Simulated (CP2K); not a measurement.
# SiH2IOF (SMILES O[SiH](F)I) at GFN2-xTB

What is the energy change on altering one bond length of SiH2IOF at GFN2-xTB? 

The results are computed with CP2K 2026.2.

3 further runs of the same task are left out: 1 that didn't finish, 2 set aside as unsound or not needed.

### Step 1. Starting point

The species is SiH2IOF (6 atoms), meant as a singlet with charge 0. SMILES: `O[SiH](F)I`. The shape is that of a PBE0-D4/def2-TZVP optimisation. This is one conformer, not always the lowest.

Bond lengths: O1–Si2 1.620 Å, Si2–F3 1.587 Å, Si2–I4 2.428 Å, O1–H5 0.959 Å, Si2–H6 1.468 Å. Angles: O1–Si2–F3 111.1°, O1–Si2–I4 111.2°, F3–Si2–I4 106.5°, O1–Si2–H6 107.8°, F3–Si2–H6 108.7°, I4–Si2–H6 111.5°, Si2–O1–H5 119.6°.

### Step 2. Energy and forces at GFN2-xTB

Contents of molecule.pdb:

```
HETATM    1 O    MOL A   1      -0.894   0.554  -0.830  1.00  0.00           O
HETATM    2 Si   MOL A   1       0.376   0.120   0.078  1.00  0.00          SI
HETATM    3 F    MOL A   1       0.320   0.811   1.506  1.00  0.00           F
HETATM    4 I    MOL A   1       0.398  -2.276   0.470  1.00  0.00           I
HETATM    5 H    MOL A   1      -1.753   0.164  -0.659  1.00  0.00           H
HETATM    6 H    MOL A   1       1.594   0.563  -0.612  1.00  0.00           H
END
```

Contents of run.inp:

```
&GLOBAL
    PROJECT_NAME run
    RUN_TYPE ENERGY_FORCE
    PRINT_LEVEL MEDIUM
&END

&FORCE_EVAL
    METHOD QUICKSTEP
    &DFT
        CHARGE 0
        MULTIPLICITY 1
        &QS
            METHOD XTB
            EPS_DEFAULT 1.0E-10
            &XTB
                GFN_TYPE TBLITE
                &TBLITE
                    METHOD GFN2
                &END
                CHECK_ATOMIC_CHARGES F
            &END
        &END
        ! no periodic images
        &POISSON
            PERIODIC NONE
            POISSON_SOLVER ANALYTIC
        &END
        ! SCF settings
        &SCF
            SCF_GUESS ATOMIC
            EPS_SCF 1.0E-06
            MAX_SCF 150
            ADDED_MOS 4
            &DIAGONALIZATION
                ALGORITHM STANDARD
            &END
            &MIXING
                METHOD DIRECT_P_MIXING
                ALPHA 0.4
            &END
            &SMEAR ON
                METHOD FERMI_DIRAC
                ELECTRONIC_TEMPERATURE [K] 300
            &END
        &END
        ! extra output
        &PRINT
            &MOMENTS
                PERIODIC F
                REFERENCE COM
                MAX_MOMENT 1
            &END
            &MO ON
                ENERGIES T
                OCCUPATION_NUMBERS T
                NDIGITS 6
                &EACH
                    QS_SCF 0
                &END
                ADD_LAST NUMERIC
            &END
            &HIRSHFELD OFF
            &END
        &END
    &END
    &SUBSYS
        ! box in angstrom
        &CELL
            ABC [angstrom] 13.3 13.1 12.3
            PERIODIC NONE
        &END
        &TOPOLOGY
            COORD_FILE_NAME molecule.pdb
            COORD_FILE_FORMAT PDB
            CONN_FILE_FORMAT OFF
            &CENTER_COORDINATES
            &END
        &END
    &END
    &PRINT
        &FORCES ON
        &END
    &END
&END
```

Started as:

```
$ OMP_NUM_THREADS=1 cp2k.psmp -i run.inp > run.out 2>&1
```

What it wrote (excerpt; [...] marks lines left out):

```text
CP2K| version string:                                       CP2K version 2026.2
[...]
 GLOBAL| Method name                                                        CP2K
[...]
 GLOBAL| Run type                                                   ENERGY_FORCE
[...]
                             - Atoms:                                          6
[...]
                             - Spherical basis functions:                     28
[...]
 Number of electrons:                                                         26
[...]
  *** SCF run converged in    22 steps ***
[...]
  Fermi energy:                                                -0.23187152352244
[...]
 TB_DIPOLE| Moment [Debye]         -0.70444049       0.03815817      -1.04069387
 TB_DIPOLE| Derivative [a.u.]       0.00000000       0.00000000       0.00000000
[...]
 ENERGY| Total FORCE_EVAL ( QS ) energy [hartree]            -15.518491647269123
 FORCES| Atomic forces [hartree/bohr]
 FORCES|   Atom     x               y               z               |f|
 FORCES|      1  5.40702922E-03 -7.02550123E-03  1.06680105E-02   1.38708356E-02
 FORCES|      2  7.74250062E-03  1.06174456E-02 -1.98995764E-02   2.38467945E-02
 FORCES|      3 -1.98976788E-03  1.94905029E-03  4.44941009E-03   5.24930694E-03
 FORCES|      4 -7.35814264E-04 -5.82499601E-03  1.53635840E-03   6.06897012E-03
 FORCES|      5  1.16100819E-03  3.39926105E-03 -2.66175943E-03   4.47078058E-03
 FORCES|      6 -1.15849559E-02 -3.11525968E-03  5.90755679E-03   1.33721828E-02
 FORCES| Sum    -8.50014503E-17 -2.29850861E-17  1.73472348E-18
 FORCES| Total atomic force                                       8.80713915E-17
[...]
```

Wall time 0.3 s (1 thread of Arm Neoverse V1, shared host).

### Step 3. The distorted shape

Contents of molecule.pdb:

```
HETATM    1 O    MOL A   1      -1.338   0.706  -1.148  1.00  0.00           O
HETATM    2 Si   MOL A   1       0.376   0.120   0.078  1.00  0.00          SI
HETATM    3 F    MOL A   1       0.320   0.811   1.506  1.00  0.00           F
HETATM    4 I    MOL A   1       0.398  -2.276   0.470  1.00  0.00           I
HETATM    5 H    MOL A   1      -2.197   0.316  -0.976  1.00  0.00           H
HETATM    6 H    MOL A   1       1.594   0.563  -0.612  1.00  0.00           H
END
```

Contents of qs.inp:

```
&GLOBAL
  PROJECT qs
  RUN_TYPE ENERGY_FORCE
  PRINT_LEVEL MEDIUM
&END

&FORCE_EVAL
  METHOD QUICKSTEP
  &DFT
    &QS
      METHOD XTB
      EPS_DEFAULT 1.0E-10
      &XTB
        GFN_TYPE TBLITE
        &TBLITE
          METHOD GFN2
        &END
        CHECK_ATOMIC_CHARGES F
      &END
    &END
    &POISSON
      PERIODIC NONE
      POISSON_SOLVER ANALYTIC
    &END
    &SCF
      SCF_GUESS ATOMIC
      EPS_SCF 1.0E-06
      MAX_SCF 150
      ADDED_MOS 4
      &DIAGONALIZATION
        ALGORITHM STANDARD
      &END
      &MIXING
        METHOD DIRECT_P_MIXING
        ALPHA 0.4
      &END
      &SMEAR ON
        METHOD FERMI_DIRAC
        ELECTRONIC_TEMPERATURE [K] 300
      &END
    &END
    &PRINT
      &MOMENTS
        PERIODIC F
        REFERENCE COM
        MAX_MOMENT 1
      &END
      &MO ON
        ENERGIES T
        OCCUPATION_NUMBERS T
        NDIGITS 6
        &EACH
          QS_SCF 0
        &END
        ADD_LAST NUMERIC
      &END
      &HIRSHFELD OFF
      &END
    &END
  &END
  &SUBSYS
    &CELL
      ABC 13.8 13.1 12.7
      PERIODIC NONE
    &END
    &TOPOLOGY
      COORD_FILE_NAME molecule.pdb
      COORD_FILE_FORMAT PDB
      CONN_FILE_FORMAT OFF
      &CENTER_COORDINATES
      &END
    &END
  &END
  &PRINT
    &FORCES ON
    &END
  &END
&END
```

Started as:

```
$ OMP_NUM_THREADS=1 cp2k.psmp -i qs.inp -o qs.out
```

What it wrote (excerpt; [...] marks lines left out):

```text
CP2K| version string:                                       CP2K version 2026.2
[...]
 GLOBAL| Method name                                                        CP2K
[...]
 GLOBAL| Run type                                                   ENERGY_FORCE
[...]
                             - Atoms:                                          6
[...]
                             - Spherical basis functions:                     28
[...]
 Number of electrons:                                                         26
[...]
  *** SCF run converged in    27 steps ***
[...]
  Fermi energy:                                                -0.30690977536640
[...]
 TB_DIPOLE| Moment [Debye]          1.54199585      -1.11764104       0.43756895
 TB_DIPOLE| Derivative [a.u.]       0.00000000       0.00000000       0.00000000
[...]
 ENERGY| Total FORCE_EVAL ( QS ) energy [hartree]            -15.441619553626426
 FORCES| Atomic forces [hartree/bohr]
 FORCES|   Atom     x               y               z               |f|
 FORCES|      1  5.94011049E-02 -1.80758061E-02  4.08836464E-02   7.43417687E-02
 FORCES|      2 -4.51379490E-02  2.01484860E-02 -4.75553348E-02   6.85923159E-02
 FORCES|      3 -4.04379024E-03  8.36493056E-04 -1.92184063E-03   4.55471531E-03
 FORCES|      4 -3.39925533E-03  4.07607191E-04 -4.97757781E-04   3.45960160E-03
 FORCES|      5  8.59350875E-03 -2.13961660E-03  5.13063744E-03   1.02347346E-02
 FORCES|      6 -1.54136190E-02 -1.17716347E-03  3.96064936E-03   1.59578228E-02
 FORCES| Sum    -3.64291930E-17  1.48752538E-16  7.97972799E-17
 FORCES| Total atomic force                                       1.72690502E-16
[...]
```

It took 0.3 s on 1 thread of Arm Neoverse V1, shared host.

### Step 4. What came out

At GFN2-xTB:

| quantity | value |
| --- | --- |
| first shape: total energy | -15.51849 Eh |
| first shape: dipole moment (from atomic charges alone) | 1.26 D |
| first shape: HOMO energy | -11.71 eV |
| first shape: LUMO energy | -5.41 eV |
| first shape: HOMO–LUMO gap | 6.29 eV |
| first shape: largest force on an atom | 1.226 eV/Å |
| distorted shape: total energy | -15.44162 Eh |
| distorted shape: dipole moment (from atomic charges alone) | 1.95 D |
| distorted shape: HOMO energy | -11.75 eV |
| distorted shape: LUMO energy | -7.46 eV |
| distorted shape: HOMO–LUMO gap | 4.29 eV |
| distorted shape: largest force on an atom | 3.823 eV/Å |
| energy change with the O1–Si2 bond stretched from 1.620 to 2.187 Å | 2.092 eV |

With the O1–Si2 bond stretched from 1.620 to 2.187 Å the energy rises by 2.09 eV (202 kJ/mol). The first shape isn't relaxed at this level, so the change isn't measured from a minimum. The largest force (first shape) is 1.23 eV/Å: the shape isn't a stationary point for this species at this level. The dipole (first shape) comes from point charges on the atoms alone, without atomic dipoles, so it is partial. The dipole (distorted shape) comes from point charges on the atoms alone, without atomic dipoles, so it is partial.
